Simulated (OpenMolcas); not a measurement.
# Yb³⁺ with 4 ligands (chloride): CASSCF and CASPT2 levels and susceptibility

Aim: the ligand-field states of Yb³⁺ in this surrounding, its lowest levels with spin-orbit coupling and its magnetic susceptibility.

Method: state-averaged CASSCF and CASPT2, spin-orbit coupling by RASSI with atomic mean-field integrals. Code: OpenMolcas 26.06.

## 1. Starting point

| Quantity | Value |
| --- | --- |
| Species | Yb³⁺ (ytterbium, Z = 70, 67 electrons) |
| Basis | ANO-RCC-VDZP [7s6p4d2f1g], 140 functions with the ligands |
| Scalar Hamiltonian | DKH2, point nucleus |
| Inactive shells | 1s 2s 2p 3s 3p 3d 4s 4p 4d 5s 5p of the metal, and all ligand shells |
| Active space | 13 electrons in 7 orbitals (4f) |
| Some configurations of this space | 4f¹³ |
| Orbitals | optimised for the highest spin of each parity, averaged over all roots |

Outer shells as boxes (Hund's rule):

4f13
```
4f [↑↓][↑↓][↑↓][↑↓][↑↓][↑↓][↑ ]
```

Yb³⁺ is taken with 4 ligands (chloride) in tetrahedron coordination (Td) at 2.63 Å. A charge of +0.25 e stands 3.2 Å behind each ligand. Ligand basis ANO-RCC-VDZP. The distances are assumed, not relaxed.

```xyz
5

Yb    0.0000    0.0000    0.0000
Cl    1.5184    1.5184    1.5184
Cl    1.5184   -1.5184   -1.5184
Cl   -1.5184    1.5184   -1.5184
Cl   -1.5184   -1.5184    1.5184
```

Each step is its own input file, run in one work folder so that later steps find the files of earlier ones. Labels, J, g values, rates, χT and fits are worked out afterwards by a script from the matrices that RASSI stores.

## 2. GATEWAY and SEWARD: basis and integrals

File a.inp:

```
&GATEWAY
Coord
5

Yb 0.0 0.0 0.0
Cl 1.518431 1.518431 1.518431
Cl 1.518431 -1.518431 -1.518431
Cl -1.518431 1.518431 -1.518431
Cl -1.518431 -1.518431 1.518431
Basis=Yb.ANO-RCC-VDZP,Cl.ANO-RCC-VDZP
Group=NoSym
NoMove
AngMom=0.0 0.0 0.0
AMFI
RICD
XField
4 Angstrom 0
3.365952 3.365952 3.365952 0.250000
3.365952 -3.365952 -3.365952 0.250000
-3.365952 3.365952 -3.365952 0.250000
-3.365952 -3.365952 3.365952 0.250000
&SEWARD
```

Launch:

```console
$ OMP_NUM_THREADS=1 MOLCAS_MEM=2457 MOLCAS_PROJECT=a pymolcas a.inp > a.log
```

The program printed:

```text
Basis set label: YB.ANO-RCC...7S6P4D2F1G.

      Electronic valence basis set:
      ------------------
      Associated Effective Charge  70.000000 au
      Associated Actual Charge     70.000000 au
      Nuclear Model: Point charge

      Shell  nPrim  nBasis  Cartesian Spherical Contaminant
         s      25       7        X
         p      22       6        X
         d      15       4                 X
         f      11       2                 X
         g       4       1                 X
                  Relativistic Douglas-Kroll-Hess integrals:
                    - DKH order of Hamiltonian: 2
                    - DKH order of Properties : 0
                  Atomic mean-field integrals
```

## 3. Reference wave functions, doublets, 7 roots

File a.inp:

```
&RASSCF
FileOrb=start.orb
Symmetry=1
Spin=2
nActEl=13 0 0
Inactive=63
Ras2=7
CIRoot=7 7 1
SDav=7
CIMx=300
Iter=150 100
PrWF=0.3
OrbListing=Nothing
MaxOrb=0
LevShft=1.0
>>> COPY $Project.JobIph JOB001
```

start.orb holds start orbitals that the driver prepared beforehand, or those of the step before.

The program printed:

```text
Wave function specifications:
      -----------------------------

      Number of closed shell electrons         126
      Number of electrons in active shells      13
      Max number of holes in RAS1 space          0
      Max nr of electrons in RAS3 space          0
      Number of inactive orbitals               63
      Number of active orbitals                  7
      Number of secondary orbitals              70
      Spin quantum number                      0.5
      State symmetry                             1
Orbital specifications:
      -----------------------

      Symmetry species                           1
                                                 a
      Frozen orbitals                            0
      Inactive orbitals                         63
      Active orbitals                            7
      RAS1 orbitals                              0
      RAS2 orbitals                              7
      RAS3 orbitals                              0
      Secondary orbitals                        70
      Deleted orbitals                           0
      Number of basis functions                140
      Number of CSFs                             7
      Number of root(s) required                 7
      Iter CI   SX   CI       RASSCF       Energy    max ROT     max BLB   max BLB  Level Ln srch  Step   QN
          iter iter root      energy       change     param      element    value   shift minimum  type update
 Nr of preliminary CI iterations:   1
      Total energies have been shifted. Add               -15000.00 au
        1   1    8    0  -890.15239648    0.00E+00  -4.98E-02   67  79 1  6.01E-01*  2.12   0.00    SX    NO
        2   1    9    0  -890.52197886   -3.70E-01* -2.00E-02   65  77 1 -2.06E-01*  1.54   0.00    SX    NO
        3   1    9    0  -890.65065008   -1.29E-01* -1.07E-02   65  77 1  1.11E-01*  1.65   0.00    SX    NO
        4   1    9    0  -890.69760620   -4.70E-02*  7.32E-03   69  81 1 -6.87E-02*  1.49   0.00    SX    NO
        5   1    8    0  -890.71937770   -2.18E-02*  1.22E-02   65  77 1  3.48E-02*  1.52   1.60    QN   YES
        6   1    8    0  -890.73648839   -1.71E-02* -5.91E-03   67  79 1  2.15E-02*  1.46   1.37    QN   YES
        7   1    8    0  -890.73976408   -3.28E-03* -2.36E-03   25 102 1  7.37E-03*  1.43   1.36    QN   YES
        8   1    7    0  -890.74077103   -1.01E-03* -1.27E-03   27 104 1  3.91E-03*  1.43   1.55    LS   YES
        9   1    7    0  -890.74091597   -1.45E-04* -7.10E-04   22  74 1 -4.46E-03*  1.43   1.02    QN   YES
       10   1    7    0  -890.74109394   -1.78E-04* -4.70E-04   57 132 1 -2.61E-03*  1.43   1.67    LS   YES
       11   1    7    0  -890.74112774   -3.38E-05* -3.00E-04   30 105 1 -1.88E-03*  1.44   1.01    QN   YES
       12   1    7    0  -890.74115701   -2.93E-05* -4.46E-04   26 103 1 -8.78E-04*  1.44   2.50    LS   YES
       13   1    6    0  -890.74117217   -1.52E-05*  1.34E-04   57 132 1  1.10E-03*  1.43   0.95    QN   YES
       14   1    6    0  -890.74117519   -3.02E-06*  1.90E-04   57 132 1  5.82E-04*  1.43   2.42    LS   YES
       15   1    6    0  -890.74117674   -1.55E-06*  5.71E-05   22  74 1 -6.05E-04*  1.43   0.98    QN   YES
       16   1    6    0  -890.74117724   -5.00E-07*  2.99E-05   22  74 1 -1.78E-04*  1.43   1.52    LS   YES
       17   1    6    0  -890.74117731   -6.62E-08*  1.78E-05   69  81 1  1.29E-04*  1.43   1.00    QN   YES
       18   1    5    0  -890.74117740   -9.01E-08*  2.50E-05   19  71 1  5.35E-05   1.43   2.41    LS   YES
       19   1    5    0  -890.74117744   -4.13E-08* -6.58E-06   69  81 1 -6.87E-05   1.43   0.91    QN   YES
       20   1    5    0  -890.74117746   -1.88E-08* -1.23E-05   69  81 1 -2.55E-05   1.43   1.86    QN   YES
       21   1    5    0  -890.74117747   -9.97E-09  -3.84E-06   20  72 1 -1.39E-05   1.43   1.22    QN   YES
      Convergence after 21 iterations
       22   1    5    0  -890.74117747   -1.71E-09  -3.84E-06   20  72 1 -1.16E-05   1.43   1.22    QN   YES
      Natural orbitals and occupation numbers for root  1
      sym 1:   2.000000   1.000000   2.000000   2.000000   2.000000   2.000000   2.000000
      Natural orbitals and occupation numbers for root  2
      sym 1:   1.000000   2.000000   2.000000   2.000000   2.000000   2.000000   2.000000
      Natural orbitals and occupation numbers for root  3
      sym 1:   2.000000   2.000000   2.000000   2.000000   1.000000   2.000000   2.000000
::    RASSCF root number  1 Total energy: -15890.74146999
::    RASSCF root number  2 Total energy: -15890.74114610
::    RASSCF root number  3 Total energy: -15890.74114610
::    RASSCF root number  4 Total energy: -15890.74114610
::    RASSCF root number  5 Total energy: -15890.74111133
::    RASSCF root number  6 Total energy: -15890.74111133
::    RASSCF root number  7 Total energy: -15890.74111133
```

## 4. State interaction with spin-orbit coupling

File a.inp:

```
&RASSI
NrOfJobIphs=1 7
1 2 3 4 5 6 7
IphNames
JOB001
EJob
SpinOrbit
DIPRint=1.0
SOCoupling=1000.0
Subsets=2
Property=9
'ANGMOM' 1 'ANGMOM' 2 'ANGMOM' 3 'MLTPL  1' 1 'MLTPL  1' 2 'MLTPL  1' 3
'AMFI' 1 'AMFI' 2 'AMFI' 3
SOProperty=3
'ANGMOM' 1 'ANGMOM' 2 'ANGMOM' 3
```

Launch:

```console
$ OMP_NUM_THREADS=1 MOLCAS_MEM=2457 MOLCAS_PROJECT=a pymolcas a.inp > a.log
```

The program printed:

```text
SPIN-FREE ENERGIES:
  (Shifted by EMIN (a.u.) =     -15890.7414699935)

 SF State       Relative EMIN(au)   Rel lowest level(eV)    D:o, cm**(-1)

     1             0.0000000000        0.0000000000              0.0000
     2             0.0003238947        0.0088136226             71.0867
     3             0.0003238947        0.0088136226             71.0867
     4             0.0003238947        0.0088136226             71.0867
     5             0.0003586669        0.0097598237             78.7183
     6             0.0003586669        0.0097598237             78.7183
     7             0.0003586669        0.0097598237             78.7183
     Dipole printing threshold changed to   1.00000000E+00

++ Dipole transition strengths (spin-free states):
   -----------------------------------------------
     for osc. strength at least  1.00000000E+00

  ( Max oscillator strength is only    7.6650383373511347E-011 )
--
Eigenvalues of complex Hamiltonian:
   -----------------------------------
  (Shifted by EMIN (a.u.) =     -15890.7414699935)

 SO State       Relative EMIN(au)   Rel lowest level(eV)    D:o, cm**(-1)

     1            -0.0203011907        0.0000000000              0.0000
     2            -0.0203011907        0.0000000000              0.0000
     3            -0.0201111180        0.0051721423             41.7161
     4            -0.0201111180        0.0051721423             41.7161
     5            -0.0201111180        0.0051721423             41.7161
     6            -0.0201111180        0.0051721423             41.7161
     7            -0.0200886491        0.0057835504             46.6475
     8            -0.0200886491        0.0057835504             46.6475
     9             0.0274418640        1.2991547029          10478.3893
    10             0.0274418640        1.2991547029          10478.3893
    11             0.0276089482        1.3037012952          10515.0601
    12             0.0276089482        1.3037012952          10515.0601
    13             0.0276089482        1.3037012952          10515.0601
    14             0.0276089482        1.3037012952          10515.0601
Weights of the five most important spin-orbit-free states for each spin-orbit state.

 SO State  Total energy (au)           Spin-free states, spin, and weights
 -------------------------------------------------------------------------------------------------------
    1        -0.020301       1 0.5  0.5748    4 0.5  0.1417    3 0.5  0.1417    2 0.5  0.1417    6 0.5  0.0000
    2        -0.020301       1 0.5  0.5748    3 0.5  0.1417    4 0.5  0.1417    2 0.5  0.1417    6 0.5  0.0000
    3        -0.020111       2 0.5  0.4090    6 0.5  0.2152    4 0.5  0.1929    5 0.5  0.1311    3 0.5  0.0413
    4        -0.020111       2 0.5  0.4132    6 0.5  0.2123    4 0.5  0.1837    5 0.5  0.1360    3 0.5  0.0463
    5        -0.020111       3 0.5  0.3827    4 0.5  0.2438    7 0.5  0.2291    5 0.5  0.1023    6 0.5  0.0254
    6        -0.020111       3 0.5  0.3873    4 0.5  0.2372    7 0.5  0.2276    5 0.5  0.1063    6 0.5  0.0229
    7        -0.020089       6 0.5  0.3333    5 0.5  0.3333    7 0.5  0.3333    2 0.5  0.0000    4 0.5  0.0000
    8        -0.020089       6 0.5  0.3333    5 0.5  0.3333    7 0.5  0.3333    4 0.5  0.0000    2 0.5  0.0000
    9         0.027442       1 0.5  0.4252    2 0.5  0.1916    4 0.5  0.1916    3 0.5  0.1916    6 0.5  0.0000
   10         0.027442       1 0.5  0.4252    2 0.5  0.1916    4 0.5  0.1916    3 0.5  0.1916    6 0.5  0.0000
   11         0.027609       7 0.5  0.4285    4 0.5  0.1806    3 0.5  0.1754    6 0.5  0.1123    5 0.5  0.1025
   12         0.027609       6 0.5  0.4075    4 0.5  0.2167    7 0.5  0.1980    2 0.5  0.1278    5 0.5  0.0378
```

These steps: 38 s of run time, 1 thread of Arm Neoverse V1, shared host.

Spin-free states, with their symmetry labels:

```
state  degeneracy  E (cm-1)
  2A1           1         0
  2T1           3        71
  2T2           3        79
```

With spin-orbit coupling:

```
E (cm-1)  Degeneracy  Label  2S+1               g
     0.0           2     Γ6     2  3.43 3.43 3.43
    41.7           4     Γ8     2                
    46.6           2     Γ7     2  2.66 2.66 2.66
   10478           2     Γ6     2  1.43 1.43 1.43
   10515           4     Γ8     2
```

Principal g values are given for doublets only; a zero marks a field direction without first-order Zeeman splitting.

Powder χT (cm³ K/mol): 1.20 at 2 K, 1.35 at 5 K, 1.59 at 10 K, 2.03 at 20 K, 2.46 at 50 K, 2.54 at 100 K, 2.56 at 150 K, 2.56 at 200 K, 2.56 at 250 K, 2.57 at 300 K.

The orbitals of the open shell are 100 to 100 % metal; the Mulliken charge of the metal is +1.69 e.

Stevens parameters of the J = 7/2 multiplet, 47 cm⁻¹ wide (cm⁻¹): B40 = 2.588e-02, B44 = 1.294e-01, B60 = 3.022e-04, B64 = -6.344e-03.

## 5. CASPT2: IPEA 0.25, imaginary shift 0.1 (closed shells correlated: 5s 5p of the metal, with ligand shells; the Frozen line counts the rest)

File a.inp:

```
>>> COPY JOB001 $Project.JobIph
&CASPT2
Multistate=7 1 2 3 4 5 6 7
NoMult
Frozen=43
IPEA=0.25
Imaginary=0.1
MaxIter=60
WThr=0.0 0.3 0.05
PrWF=0.5
NoMix
```

The program printed:

```text
Orbital specifications:
      -----------------------

      Symmetry species                           1
                                                 a
      Frozen orbitals                           43
      Inactive orbitals                         20
      Active orbitals                            7
      Secondary orbitals                        70
      Deleted orbitals                           0
      Number of basis functions                140
Type of calculation                        SS-CASPT2
      Fock operator                              state-specific
      IPEA shift                                 0.25
      Real shift                                 0.00
      Imaginary shift                            0.10
      The input orbitals will be transformed to quasi-canonical
Reference energy:      -15890.7414699935
      E2 (Non-variational):      -1.4478061535
      Shift correction:          -0.0015179288
      E2 (Variational):          -1.4493240823
      Total energy:          -15892.1907940758
      Residual norm:              0.0000000857
      Reference weight:           0.71771
      Contributions to the CASPT2 correlation energy
      Active & Virtual Only:         -0.4754272466
      One Inactive Excited:          -0.2108314736
      Two Inactive Excited:          -0.7615474333
Reference energy:      -15890.7411460988
      E2 (Non-variational):      -1.4477382466
      Shift correction:          -0.0015193870
      E2 (Variational):          -1.4492576336
      Total energy:          -15892.1904037325
      Residual norm:              0.0000000925
      Reference weight:           0.71768
      Contributions to the CASPT2 correlation energy
      Active & Virtual Only:         -0.4754294496
      One Inactive Excited:          -0.2107376234
      Two Inactive Excited:          -0.7615711737
::    CASPT2 Root  1     Total energy: -15892.19079408
::    CASPT2 Root  2     Total energy: -15892.19040373
::    CASPT2 Root  3     Total energy: -15892.19040675
::    CASPT2 Root  4     Total energy: -15892.19040740
::    CASPT2 Root  5     Total energy: -15892.19029045
::    CASPT2 Root  6     Total energy: -15892.19037867
::    CASPT2 Root  7     Total energy: -15892.19037866
```

This run took 61 s in all on 1 thread of Arm Neoverse V1, shared host.

SS-CASPT2: lowest energy less the reference's lowest, -1.4493 hartree; reference weights 0.718.

Spin-free states, with their symmetry labels:

```
state  degeneracy  E (cm-1)
  2A1           1         0
  2T1           3        85
  2T2           3        98
```

With spin-orbit coupling:

```tsv
E (cm-1)	Degeneracy	Label	2S+1	g
0	2	Γ6	2	3.43 3.43 3.43
52	4	Γ8	2	
60	2	Γ7	2	2.66 2.66 2.66
10480	2	Γ6	2	1.43 1.43 1.43
10530	4	Γ8	2
```

Powder χT (cm³ K/mol): 1.18 at 2 K, 1.30 at 5 K, 1.50 at 10 K, 1.88 at 20 K, 2.40 at 50 K, 2.53 at 100 K, 2.55 at 150 K, 2.56 at 200 K, 2.56 at 250 K, 2.56 at 300 K.

## 6. The methods side by side

A. CASSCF
B. SS-CASPT2, IPEA 0.25, imaginary shift 0.1 (closed shells correlated: 5s 5p of the metal, with ligand shells; the Frozen line counts the rest)

```
method  ground state  first state of that spin (cm-1)  first gap with spin-orbit (cm-1)  χT at 300 K
     A           2A1                        2T1 71.09                              41.7         2.57
     B           2A1                        2T1 85.18                              51.5         2.56
```

## 7. What came out

| quantity | value |
| --- | --- |
| method | SS-CASPT2, IPEA 0.25, imaginary shift 0.1 (closed shells correlated: 5s 5p of the metal, with ligand shells; the Frozen line counts the rest) |
| spin-free ground state | 2A1, 1-fold in its orbital part |
| first state of the same spin within the active space | 2T1 at 85.2 cm⁻¹ |
| lowest level | 2-fold Γ6, g = 3.43, 3.43, 3.43 |
| next level | 51.5 cm⁻¹ |
| χT at 300 K | 2.56 cm³ K/mol |
| effective moment at 300 K | 4.53 μB |

Cost by method:

```
                                              method  time of its own steps  time with the reference
                                           A. CASSCF                   38 s                     38 s
B. SS-CASPT2, IPEA 0.25, imaginary shift 0.1, +5s 5p                   61 s                     99 s
```

Times are of one thread on a shared host.

The spin-free ground state (2A1) is 1-fold and keeps the highest spin of the shell. CASPT2 does not keep the components of a term degenerate, and the means are used.
